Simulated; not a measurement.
# CrO4: from a guess to a relaxed structure, part 2 of 3

Where does this trial cell of CrO4 go when cell and atoms are let free?

DFT PBE, scalar-relativistic, plane waves, PAW.

## (4) Final relaxation

The end of the coarse run is made exact in the group found at a tolerance of 0.06 Å and reduced to its primitive cell.

input.yaml reads:

```yaml
crystal:
  lattice:
    - [3.2355540573, 0.0, 0.0]
    - [0.0, 3.2355540573, 0.0]
    - [0.0, 0.0, 5.1749868192]
  atoms:
    - { symbol: Cr, position: [0.0, 0.0, 0.0], spin: 1.43 }
    - { symbol: O, position: [0.5, 0.0, 0.2139948016], spin: -0.74 }
    - { symbol: O, position: [0.0, 0.5, 0.7860051984], spin: -0.74 }
    - { symbol: O, position: [0.5, 0.0, 0.7860051984], spin: -0.74 }
    - { symbol: O, position: [0.0, 0.5, 0.2139948016], spin: -0.74 }
basis:
  ecutwfc: 420
kpoints:
  mp_grid: { grid: [12, 12, 8] }
hamiltonian:
  xc: pbe
scf:
  occupations: { method: gaussian, width: 0.1 }
output:
  forces: true
  stress: true
  eigenvalues: true
  populations: true
magnetization:
  spin_polarized: true
relax:
  adjacent_minimum: "off"
  f_tol: 0.01
  max_steps: 80
  cell: { stress_tol: 0.05 }
```

On the command line:

```sh
$ dft run input.yaml --threads 1 --pin off --max-ram 2048MiB --backend cpu --events-out ev --progress --plain --runs-dir out
```

Output:

```text
Warning: RAYON_NUM_THREADS=1 ignored (pool sized by the plan → 1); use --threads N
Engine: dft, aarch64-unknown-linux-gnu
Pseudopotentials: kind: paw
Pseudopotential: Cr, paw, valence charge 14, recommended cutoff 420 eV (normal), Cr.paw
Pseudopotential: O, paw, valence charge 6, recommended cutoff 420 eV (normal), O.paw
Functional definition: PBE
  parameter kappa = 0.804
  parameter beta = 0.06672455060314922
  exchange = pbe_x(kappa = kappa, mu = beta*pi^2/3)
  correlation = pbe_c(beta = beta)
Crystal: 5 atoms, lattice volume = 54.176 Å³
Basis set: ecut = 420 eV, 1065 PW (Γ), exchange–correlation on 48×48×72 points (8 copies of the dense FFT grid, shifted against one another)
Bands: 27, of which v1, the nominal top of the filled ones, is band 19 counted from 1 (18 counted from 0)
Symmetry: 16 space group operations
Space group: P4/mmm (ITA 123), of the structure as read, at distance tolerance 3.8e-5 Å
Magnetic group: BNS 123.339 (UNI 999), of the structure as read, at distance tolerance 3.8e-5 Å
k-points: 140 of 1152
Non-local potential: Cr, projectors of the file, l = 0: 3, l = 1: 2, l = 2: 3, l = 3: 1
Non-local potential: O, projectors of the file, l = 0: 2, l = 1: 2, l = 2: 1
PAW form: soft (Blöchl's): semilocal exchange-correlation on the pseudo side does not see the compensation charge
PAW one-centre angular grid: Cr, 590 points (default); XC on 64 Gauss nodes
PAW one-centre angular grid: O, 110 points (default); XC on 64 Gauss nodes
Initial density: superposition of atomic densities (chi_scale 0.1, normalization cell, long waves kept (reshape's long-wave potential 0.16 eV rms))
Starting moments: Σ|m| = 4.39 μB on 5 of 5 sites
Initial wavefunctions: pseudopotential atomic-orbital guess
Functional: x = pbe(κ = 0.804, μ = 0.2195149727645171), c = pbe(β = 0.06672455060314922)
iter 1 solved again at ethr=2.97e-3 eV; its pass at ethr=3.10e-3 eV (dr2=1.13e0 eV) is discarded
SCF iter   1: F=—  HF=-5636.658935 eV  |F-HF|=—  |Δ(HF+E_count)|=         —  Δρ=3.37e-2 (↑3.37e-2 ↓3.21e-2)  dr2=1.14e0  dr2_m=1.20e-1  M=-1.143 μB ∫|m|=3.632 μB  β_m=0.30  ethr=2.97e-3  ⟨swp⟩=1.1  Hψ=39484  notcnv=0
Mixer restart at iter 1: flushing history
preconditioner: auto → Kerker (q_TF=auto, 2.572 Å⁻¹)  [metal: Δε(μ)=0.008 eV  Ē_g=11.851 eV  σ=0.100 eV  W_gap=0.04  n_scr=16 (ndim 8)  ℏωp=27.6 eV  f_vac=0.110  D(μ)=4.47/eV (n_scr^D=46)]
spin=Collinear: Kerker preconditioning applied to the charge; magnetization (m = ρ↑ − ρ↓) channel mixes plain (no charge-response kernel on spin).
SCF iter   2: F=—  HF=-5637.457348 eV  |F-HF|=—  |Δ(HF+E_count)|=   7.98e-1  Δρ=2.52e-2 (↑2.52e-2 ↓2.47e-2)  dr2=6.59e-1  dr2_m=8.38e-2  M=-1.178 μB ∫|m|=3.719 μB  β_m=0.65  ethr=2.97e-3  ⟨swp⟩=2.0  Hψ=9463  notcnv=0
SCF iter   3: F=—  HF=-5638.577926 eV  |F-HF|=—  |Δ(HF+E_count)|=    1.12e0  Δρ=9.58e-3 (↑6.24e-3 ↓9.58e-3)  dr2=7.51e-2  dr2_m=1.75e-2  M=-1.378 μB ∫|m|=4.044 μB  β_m=0.78  ethr=1.73e-3  ⟨swp⟩=2.1  Hψ=14947  notcnv=0  defer=26
SCF iter   4: F=—  HF=-5638.593254 eV  |F-HF|=—  |Δ(HF+E_count)|=         —  Δρ=2.04e-2 (↑2.04e-2 ↓9.08e-3)  dr2=9.42e-2  dr2_m=9.92e-2  M=-1.603 μB ∫|m|=4.700 μB  β_m=0.78  ethr=1.98e-4  ⟨swp⟩=2.0  Hψ=16350  notcnv=0  defer=492
Mixer restart at iter 4: flushing history
SCF iter   5: F=—  HF=-5638.616962 eV  |F-HF|=—  |Δ(HF+E_count)|=   2.37e-2  Δρ=5.02e-3 (↑3.12e-3 ↓5.02e-3)  dr2=8.58e-3  dr2_m=6.03e-3  M=-1.647 μB ∫|m|=4.695 μB  β_m=0.79  ethr=1.98e-4  ⟨swp⟩=2.0  Hψ=14560  notcnv=0  defer=560
SCF iter   6: F=—  HF=-5638.614178 eV  |F-HF|=—  |Δ(HF+E_count)|=   2.78e-3  Δρ=5.33e-3 (↑5.33e-3 ↓1.66e-3)  dr2=1.68e-2  dr2_m=5.13e-3  M=-1.653 μB ∫|m|=4.792 μB  β_m=0.79  ethr=2.26e-5  ⟨swp⟩=2.0  Hψ=15649  notcnv=0  defer=560
SCF iter   7: F=—  HF=-5638.611381 eV  |F-HF|=—  |Δ(HF+E_count)|=   2.80e-3  Δρ=2.05e-3 (↑2.05e-3 ↓5.63e-4)  dr2=2.76e-3  dr2_m=4.91e-4  M=-1.673 μB ∫|m|=4.775 μB  β_m=0.90  ethr=2.26e-5  ⟨swp⟩=2.0  Hψ=14655  notcnv=0  defer=560
SCF iter   8: F=—  HF=-5638.612473 eV  |F-HF|=—  |Δ(HF+E_count)|=   1.09e-3  Δρ=8.95e-4 (↑8.95e-4 ↓2.35e-4)  dr2=7.47e-4  dr2_m=8.14e-5  M=-1.671 μB ∫|m|=4.770 μB  β_m=0.95  ethr=7.27e-6  ⟨swp⟩=2.5  Hψ=12773  notcnv=0  defer=560
SCF iter   9: F=—  HF=-5638.612548 eV  |F-HF|=—  |Δ(HF+E_count)|=   7.51e-5  Δρ=6.59e-4 (↑6.59e-4 ↓1.50e-4)  dr2=4.47e-4  dr2_m=3.96e-5  M=-1.667 μB ∫|m|=4.778 μB  β_m=0.97  ethr=1.97e-6  ⟨swp⟩=2.0  Hψ=12600  notcnv=0  defer=560
SCF iter  10: F=—  HF=-5638.612562 eV  |F-HF|=—  |Δ(HF+E_count)|=   1.40e-5  Δρ=2.13e-4 (↑2.13e-4 ↓9.15e-5)  dr2=5.92e-5  dr2_m=3.86e-6  M=-1.667 μB ∫|m|=4.772 μB  β_m=0.92  ethr=1.18e-6  ⟨swp⟩=1.1  Hψ=7830  notcnv=0  defer=560
SCF iter  11: F=—  HF=-5638.612614 eV  |F-HF|=—  |Δ(HF+E_count)|=   5.19e-5  Δρ=5.28e-5 (↑5.28e-5 ↓1.73e-5)  dr2=3.15e-6  dr2_m=2.64e-7  M=-1.666 μB ∫|m|=4.770 μB  β_m=0.96  ethr=1.56e-7  ⟨swp⟩=1.9  Hψ=9918  notcnv=0  defer=560
SCF iter  12: F=—  HF=-5638.612614 eV  |F-HF|=—  |Δ(HF+E_count)|=   1.43e-7  Δρ=5.74e-6 (↑3.72e-6 ↓5.74e-6)  dr2=5.45e-8  dr2_m=2.76e-9  M=-1.666 μB ∫|m|=4.769 μB  β_m=0.98  ethr=8.28e-9  ⟨swp⟩=2.3  Hψ=11553  notcnv=0  defer=560
SCF iter  13: F=—  HF=-5638.612614 eV  |F-HF|=—  |Δ(HF+E_count)|=   1.75e-8  Δρ=4.19e-6 (↑4.19e-6 ↓1.64e-6)  dr2=2.10e-8  dr2_m=1.25e-9  M=-1.666 μB ∫|m|=4.769 μB  β_m=0.99  ethr=1.43e-10  ⟨swp⟩=2.3  Hψ=10914  notcnv=0  defer=560
SCF iter  14: F=-5638.612614 eV  HF=-5638.612614 eV  |F-HF|=3.69e-9  |Δ(HF+E_count)|=   4.40e-9  Δρ=1.40e-6 (↑1.40e-6 ↓1.36e-6)  dr2=4.75e-9  dr2_m=5.62e-11  M=-1.666 μB ∫|m|=4.769 μB  ethr=5.52e-11  ⟨swp⟩=6.9  Hψ=26626  notcnv=0
SCF 1 converged in 14 iterations: F = -5638.612614 eV  dr2 = 4.75e-9
relax step   1: F+E_penalty+E_count = -5638.61261410 eV  Δ(F+E_penalty+E_count) = +0.000e0 eV  max|allowed force component| = 3.624e-2 eV/Å  Δτ_max = 0.0000 Å  P = +1.165 GPa  Ω = 54.176 Å³  (14 SCF iters, dr2 threshold 1.00e-7 eV, accepted)
[... from here on, the SCF cycles and remarks between the steps are left out ...]
relax step   2: F+E_penalty+E_count = -5638.61110280 eV  Δ(F+E_penalty+E_count) = +1.511e-3 eV  max|allowed force component| = 1.130e-2 eV/Å  Δτ_max = 0.0092 Å  P = +0.665 GPa  Ω = 54.806 Å³  energy of the carried Pulay correction = -3.616e-3 eV  (8 SCF iters, dr2 threshold 5.00e-7 eV, accepted)
relax step   3: F+E_penalty+E_count = -5638.60774178 eV  Δ(F+E_penalty+E_count) = +3.361e-3 eV  max|allowed force component| = 9.052e-3 eV/Å  Δτ_max = 0.0127 Å  P = +0.059 GPa  Ω = 55.695 Å³  energy of the carried Pulay correction = -8.641e-3 eV  (8 SCF iters, dr2 threshold 5.00e-7 eV, accepted)
relax step   4: F+E_penalty+E_count = -5638.60692990 eV  Δ(F+E_penalty+E_count) = +8.119e-4 eV  max|allowed force component| = 4.857e-3 eV/Å  Δτ_max = 0.0025 Å  P = -0.027 GPa  Ω = 55.864 Å³  energy of the carried Pulay correction = -9.585e-3 eV  (9 SCF iters, dr2 threshold 7.37e-8 eV, accepted)
relax step   5: F+E_penalty+E_count = -5638.60756435 eV  Δ(F+E_penalty+E_count) = -6.345e-4 eV  max|allowed force component| = 1.778e-3 eV/Å  Δτ_max = 0.0021 Å  P = -0.010 GPa  Ω = 55.754 Å³  energy of the carried Pulay correction = -8.973e-3 eV  (9 SCF iters, dr2 threshold 8.61e-9 eV, accepted)
relax step   6: F+E_penalty+E_count = -5638.61831560 eV  Δ(F+E_penalty+E_count) = -1.075e-2 eV  max|allowed force component| = 1.950e-3 eV/Å  Δτ_max = 0.0000 Å  P = +0.328 GPa  Ω = 55.754 Å³  stress off target by 4.21e-1 GPa  SCF on the basis re-selected at this cell (its energy is not comparable with the rows above)  (11 SCF iters)
relax step   7: F+E_penalty+E_count = -5638.61451865 eV  Δ(F+E_penalty+E_count) = +3.797e-3 eV  max|allowed force component| = 7.370e-3 eV/Å  Δτ_max = 0.0169 Å  P = +0.187 GPa  Ω = 56.668 Å³  energy of the carried Pulay correction = -5.480e-3 eV  (9 SCF iters, dr2 threshold 4.44e-7 eV, accepted)
relax step   8: F+E_penalty+E_count = -5638.61151653 eV  Δ(F+E_penalty+E_count) = +3.002e-3 eV  max|allowed force component| = 2.036e-3 eV/Å  Δτ_max = 0.0081 Å  P = -0.034 GPa  Ω = 57.172 Å³  energy of the carried Pulay correction = -8.704e-3 eV  (9 SCF iters, dr2 threshold 1.68e-7 eV, accepted)
relax step   9: F+E_penalty+E_count = -5638.61204617 eV  Δ(F+E_penalty+E_count) = -5.296e-4 eV  max|allowed force component| = 1.380e-3 eV/Å  Δτ_max = 0.0013 Å  P = +0.008 GPa  Ω = 57.090 Å³  energy of the carried Pulay correction = -8.182e-3 eV  (9 SCF iters, dr2 threshold 7.70e-9 eV, accepted)
relax step  10: F+E_penalty+E_count = -5638.62144606 eV  Δ(F+E_penalty+E_count) = -9.400e-3 eV  max|allowed force component| = 1.402e-3 eV/Å  Δτ_max = 0.0000 Å  P = +0.151 GPa  Ω = 57.090 Å³  stress off target by 3.40e-1 GPa  SCF on the basis re-selected at this cell (its energy is not comparable with the rows above)  (12 SCF iters)
relax step  11: F+E_penalty+E_count = -5638.61859679 eV  Δ(F+E_penalty+E_count) = +2.849e-3 eV  max|allowed force component| = 3.712e-3 eV/Å  Δτ_max = 0.0114 Å  P = +0.046 GPa  Ω = 57.745 Å³  energy of the carried Pulay correction = -3.870e-3 eV  (8 SCF iters, dr2 threshold 2.88e-7 eV, accepted)
relax step  12: F+E_penalty+E_count = -5638.61575948 eV  Δ(F+E_penalty+E_count) = +2.837e-3 eV  max|allowed force component| = 7.914e-3 eV/Å  Δτ_max = 0.0090 Å  P = +0.060 GPa  Ω = 58.222 Å³  energy of the carried Pulay correction = -6.928e-3 eV  (8 SCF iters, dr2 threshold 3.35e-8 eV, accepted)
relax step  13: F+E_penalty+E_count = -5638.61585692 eV  Δ(F+E_penalty+E_count) = -9.743e-5 eV  max|allowed force component| = 3.991e-4 eV/Å  Δτ_max = 0.0008 Å  P = +0.001 GPa  Ω = 58.208 Å³  energy of the carried Pulay correction = -6.840e-3 eV  (8 SCF iters, dr2 threshold 1.89e-8 eV, accepted)
relax step  14: F+E_penalty+E_count = -5638.62348931 eV  Δ(F+E_penalty+E_count) = -7.632e-3 eV  max|allowed force component| = 4.589e-4 eV/Å  Δτ_max = 0.0000 Å  P = +0.057 GPa  Ω = 58.208 Å³  stress off target by 2.43e-1 GPa  SCF on the basis re-selected at this cell (its energy is not comparable with the rows above)  (11 SCF iters)
relax step  15: F+E_penalty+E_count = -5638.62039202 eV  Δ(F+E_penalty+E_count) = +3.097e-3 eV  max|allowed force component| = 2.067e-3 eV/Å  Δτ_max = 0.0110 Å  P = +0.005 GPa  Ω = 58.842 Å³  energy of the carried Pulay correction = -3.708e-3 eV  (8 SCF iters, dr2 threshold 1.48e-7 eV, accepted)
relax step  16: F+E_penalty+E_count = -5638.61940585 eV  Δ(F+E_penalty+E_count) = +9.862e-4 eV  max|allowed force component| = 7.787e-4 eV/Å  Δτ_max = 0.0029 Å  P = +0.002 GPa  Ω = 59.006 Å³  energy of the carried Pulay correction = -4.717e-3 eV  (9 SCF iters, accepted)
relax step  17: F+E_penalty+E_count = -5638.62454759 eV  Δ(F+E_penalty+E_count) = -5.142e-3 eV  max|allowed force component| = 8.173e-4 eV/Å  Δτ_max = 0.0000 Å  P = +0.037 GPa  Ω = 59.006 Å³  stress off target by 1.79e-1 GPa  SCF on the basis re-selected at this cell (its energy is not comparable with the rows above)  (10 SCF iters)
relax step  18: F+E_penalty+E_count = -5638.62210066 eV  Δ(F+E_penalty+E_count) = +2.447e-3 eV  max|allowed force component| = 1.067e-3 eV/Å  Δτ_max = 0.0083 Å  P = +0.009 GPa  Ω = 59.490 Å³  energy of the carried Pulay correction = -2.762e-3 eV  (8 SCF iters, dr2 threshold 8.00e-8 eV, accepted)
relax step  19: F+E_penalty+E_count = -5638.62153125 eV  Δ(F+E_penalty+E_count) = +5.694e-4 eV  max|allowed force component| = 4.347e-4 eV/Å  Δτ_max = 0.0017 Å  P = +0.002 GPa  Ω = 59.588 Å³  energy of the carried Pulay correction = -3.339e-3 eV  (9 SCF iters, accepted)
relax step  20: F+E_penalty+E_count = -5638.62512942 eV  Δ(F+E_penalty+E_count) = -3.598e-3 eV  max|allowed force component| = 4.959e-4 eV/Å  Δτ_max = 0.0000 Å  P = +0.026 GPa  Ω = 59.588 Å³  stress off target by 1.24e-1 GPa  SCF on the basis re-selected at this cell (its energy is not comparable with the rows above)  (10 SCF iters)
relax step  21: F+E_penalty+E_count = -5638.62355337 eV  Δ(F+E_penalty+E_count) = +1.576e-3 eV  max|allowed force component| = 5.314e-4 eV/Å  Δτ_max = 0.0052 Å  P = +0.010 GPa  Ω = 59.898 Å³  energy of the carried Pulay correction = -1.731e-3 eV  (7 SCF iters, dr2 threshold 3.84e-8 eV, accepted)
relax step  22: F+E_penalty+E_count = -5638.62284968 eV  Δ(F+E_penalty+E_count) = +7.037e-4 eV  max|allowed force component| = 1.993e-4 eV/Å  Δτ_max = 0.0021 Å  P = +0.003 GPa  Ω = 60.023 Å³  energy of the carried Pulay correction = -2.448e-3 eV  (10 SCF iters, accepted)
relax step  23: F+E_penalty+E_count = -5638.62537818 eV  Δ(F+E_penalty+E_count) = -2.529e-3 eV  max|allowed force component| = 2.328e-4 eV/Å  Δτ_max = 0.0000 Å  P = +0.019 GPa  Ω = 60.023 Å³  stress off target by 8.54e-2 GPa  SCF on the basis re-selected at this cell (its energy is not comparable with the rows above)  (10 SCF iters)
relax step  24: F+E_penalty+E_count = -5638.62381882 eV  Δ(F+E_penalty+E_count) = +1.559e-3 eV  max|allowed force component| = 8.029e-4 eV/Å  Δτ_max = 0.0050 Å  P = +0.006 GPa  Ω = 60.321 Å³  energy of the carried Pulay correction = -1.645e-3 eV  (8 SCF iters, dr2 threshold 1.82e-8 eV, accepted)
relax step  25: F+E_penalty+E_count = -5638.62556760 eV  Δ(F+E_penalty+E_count) = -1.749e-3 eV  max|allowed force component| = 8.170e-4 eV/Å  Δτ_max = 0.0000 Å  P = +0.017 GPa  Ω = 60.321 Å³  stress off target by 7.20e-2 GPa  SCF on the basis re-selected at this cell (its energy is not comparable with the rows above)  (10 SCF iters)
relax step  26: F+E_penalty+E_count = -5638.62429678 eV  Δ(F+E_penalty+E_count) = +1.271e-3 eV  max|allowed force component| = 9.170e-4 eV/Å  Δτ_max = 0.0040 Å  P = +0.007 GPa  Ω = 60.562 Å³  energy of the carried Pulay correction = -1.322e-3 eV  (8 SCF iters, dr2 threshold 1.30e-8 eV, accepted)
relax step  27: F+E_penalty+E_count = -5638.62563143 eV  Δ(F+E_penalty+E_count) = -1.335e-3 eV  max|allowed force component| = 8.827e-4 eV/Å  Δτ_max = 0.0000 Å  P = +0.016 GPa  Ω = 60.562 Å³  stress off target by 5.75e-2 GPa  SCF on the basis re-selected at this cell (its energy is not comparable with the rows above)  (11 SCF iters)
relax step  28: F+E_penalty+E_count = -5638.62463311 eV  Δ(F+E_penalty+E_count) = +9.983e-4 eV  max|allowed force component| = 6.809e-4 eV/Å  Δτ_max = 0.0031 Å  P = +0.007 GPa  Ω = 60.751 Å³  energy of the carried Pulay correction = -1.029e-3 eV  (8 SCF iters, dr2 threshold 8.25e-9 eV, accepted)
relax step  29: F+E_penalty+E_count = -5638.62568852 eV  Δ(F+E_penalty+E_count) = -1.055e-3 eV  max|allowed force component| = 7.142e-4 eV/Å  Δτ_max = 0.0000 Å  P = +0.013 GPa  Ω = 60.751 Å³  stress off target by 4.33e-2 GPa  SCF on the basis re-selected at this cell (its energy is not comparable with the rows above)  (11 SCF iters)
basis re-selected at this cell: Δ(F+E_penalty+E_count) = -1.055e-3 eV, ΔP = +0.006 GPa vs the last step (what re-selecting the basis moved, of the pressure what is left beyond the Pulay correction that the steps carried, after the strain that the cell walked since its last selection, with what the two solves' SCF thresholds leave and, on support functions, any second-order correction that the steps lacked; it is no measure of the basis error at this ecutwfc). This SCF's stress stands 4.33e-2 GPa from its target on what of the cell is left free (relax.cell.stress_tol is 5.00e-2 GPa) and its largest allowed force component is 7.14e-4 eV/Å (relax.f_tol is 1.00e-2 eV/Å): within both
SCF converged after 11 iterations
Magnetization: -1.8506 μB (18.0747 up, 19.9253 down)
Absolute magnetization: 5.1835 μB (∫|ρ↑−ρ↓|, with the PAW one-centre terms)
Spin contamination: 1.2092 ħ² per cell (⟨S²⟩ above its minimum at these occupations)
Per-site moments (μB) at R_I (Å): [(1.3978893920930262, 0.8119032631120235), (-0.8027189850351313, 0.811903263112024), (-0.8027189850351311, 0.8119032631120235), (-0.802718985035131, 0.8119032631120235), (-0.8027189850351314, 0.811903263112024)]
Free energy (F): -5638.625689 eV
Harris-Foulkes:  -5638.625689 eV  (|F-HF|=1.09e-11)
Internal energy: -5638.613184 eV  (E = F + TS)
E sigma→0 (E₀):  -5638.619436 eV
Entropy (-TS):   -0.012505 eV (-2.501 meV/atom)
Fermi energy:    3.836298 eV
--- Per-component energies (eV) ---
  E_band       = -465.884796
  E_kinetic    = 1021.605177
  E_local      = -4601.432691  (includes V_loc(G=0)·N_el)
  E_nonlocal   = 269.111251
  E_hartree    = 1880.572242
  E_xc         = -428.417469
  E_vxc        = -546.092943  (∫ρ·V_xc dr)
  E_paw        = -1819.145050  (= ΣΔE_a)
  E_vpaw       = -370.230008  (= ΣTr[D̂ρ^β])
  E_aug_tail   = 0.009809  (compensation charges beyond the density's cutoff)
  E_ewald      = -1960.916453
  E_smearing   = -0.012505  (= −TS)
  E_closure    = 0.000000  (closes the sum)
  Σ components = -5638.625689   (vs F -5638.625689, Δ=0.00e0)
--- Forces (eV/Å), atoms counted from 1 ---
  atom   1  Cr     0.00000000    -0.00000000     0.00000000
  atom   2  O     -0.00000000    -0.00000000     0.00071421
  atom   3  O     -0.00000000    -0.00000000    -0.00071421
  atom   4  O      0.00000000     0.00000000    -0.00071421
  atom   5  O      0.00000000     0.00000000     0.00071421
  max |Σ_I F_I| component: 2.08e-17 eV/Å
--- Stress (GPa, compression-positive) ---
       -0.002238      -0.000000       0.000000
       -0.000000      -0.002238      -0.000000
        0.000000      -0.000000       0.043270
  P = ⅓ Tr σ = 0.0129 GPa (0.129 kbar)
--- Band table (eV; the first three rows and the last of 280) ---
  k-point 0 ↑: bands = ["-69.4954", "-40.8230", "-40.8230", "-40.6661", "-15.0221", "-13.2532", "-12.2612", "-10.5277", "-1.4866", "-1.3765", "-1.3765", "0.2906", "0.2906", "0.3321", "2.7085", "3.5499", "3.7777", "4.6129", "4.6129", "4.6508", "4.6508", "5.0837", "6.8744", "7.6753", "7.6753", "12.6181", "16.5646"]
[... 3 lines left out ...]
--- Relaxed structure (20 steps of the walk, 20 accepted, 9 SCFs on fresh bases) ---
  F+E_penalty+E_count = -5638.62568852 eV   max|allowed force component| = 7.142e-4 eV/Å   (the final SCF, on the basis selected at the relaxed cell)
  cell:  # Å, volume = 60.7510 Å³
    - [3.266296662249655, -1.1980822132389241e-32, 1.562444780900038e-32]
    - [-1.1980822132389241e-32, 3.266296662249655, -9.443646311397876e-33]
    - [2.466071204415623e-32, -1.5104289503805198e-32, 5.694326118689988]
  atoms:
    - { symbol: Cr, position: [1.066167855415701e-34, 4.627057927928954e-36, 8.380327992047804e-20] }
    - { symbol: O, position: [0.49999999999999994, 6.283730678506893e-36, 0.19292200911776464] }
    - { symbol: O, position: [1.1684727442687517e-33, 0.49999999999999994, 0.8070779908822358] }
    - { symbol: O, position: [0.49999999999999994, -8.597259642470822e-36, 0.8070779908822358] }
    - { symbol: O, position: [-2.2169490628119793e-33, 0.49999999999999994, 0.19292200911776464] }
--- Löwdin populations: 5 sites ---
  site symbol       q [e]    m [muB]
     0     Cr     12.6391     1.6702
     1      O      6.2996    -0.8930
     2      O      6.2996    -0.8930
     3      O      6.2996    -0.8930
     4      O      6.2996    -0.8930
  spilling = 0.004271 (of n_electrons = 38.000000)
```

Wall time 17 min (1 thread of Arm Neoverse V1, shared host); peak memory 0.59 GiB.

Relaxation path:

```csv
step,E - E(step 1) (eV/cell),largest force component (eV/Å),pressure (GPa),volume (Å³)
1,0.0000,0.0362,1.16,54.18
2,0.0015,0.0113,0.66,54.81
3,0.0049,0.0091,0.06,55.70
4,0.0057,0.0049,-0.03,55.86
5,0.0050,0.0018,-0.01,55.75
6,-0.0057,0.0019,0.33,55.75
7,-0.0019,0.0074,0.19,56.67
8,0.0011,0.0020,-0.03,57.17
9,0.0006,0.0014,0.01,57.09
10,-0.0088,0.0014,0.15,57.09
11,-0.0060,0.0037,0.05,57.74
12,-0.0031,0.0079,0.06,58.22
13,-0.0032,0.0004,0.00,58.21
14,-0.0109,0.0005,0.06,58.21
15,-0.0078,0.0021,0.00,58.84
16,-0.0068,0.0008,0.00,59.01
17,-0.0119,0.0008,0.04,59.01
18,-0.0095,0.0011,0.01,59.49
19,-0.0089,0.0004,0.00,59.59
20,-0.0125,0.0005,0.03,59.59
21,-0.0109,0.0005,0.01,59.90
22,-0.0102,0.0002,0.00,60.02
23,-0.0128,0.0002,0.02,60.02
24,-0.0112,0.0008,0.01,60.32
25,-0.0130,0.0008,0.02,60.32
26,-0.0117,0.0009,0.01,60.56
27,-0.0130,0.0009,0.02,60.56
28,-0.0120,0.0007,0.01,60.75
29,-0.0131,0.0007,0.01,60.75
```

Step 1 is the start. Steps 6, 10, 14, 17, 20, 23, 25, 27 and more each repeat the geometry before them on a plane-wave basis chosen anew, so the energy can jump there without any move. The walk judges its steps with a correction for the finite basis (Pulay term) that this column leaves out, so accepted steps can climb here and lower ones be refused.

|  | before | after | change |
| --- | --- | --- | --- |
| a (Å) | 3.236 | 3.266 | +1.0 % |
| b (Å) | 3.236 | 3.266 | +1.0 % |
| c (Å) | 5.175 | 5.694 | +10.0 % |
| volume (Å³/atom) | 10.84 | 12.15 | +12.1 % |
| shortest distance (Å) | 1.961 | 1.968 | +0.4 % |
| space group (0.01 Å) | P4/mmm | P4/mmm | same |

The end holds layers, chains or molecules that no bond joins, and this functional has no dispersion term, so the space between them comes out too large.

The run keeps the 16 symmetry operations of the start, so it could not have lowered the symmetry.

By site:

```tsv
atom	moment in the atom's sphere (μB)	Löwdin electrons
Cr1	1.40	12.64
O2	-0.80	6.30
O3	-0.80	6.30
O4	-0.80	6.30
O5	-0.80	6.30
```

The Löwdin counts miss 0.16 of the 38 electrons, which the atomic orbitals do not span, so they are no charges.

[end of part 2 of 3]
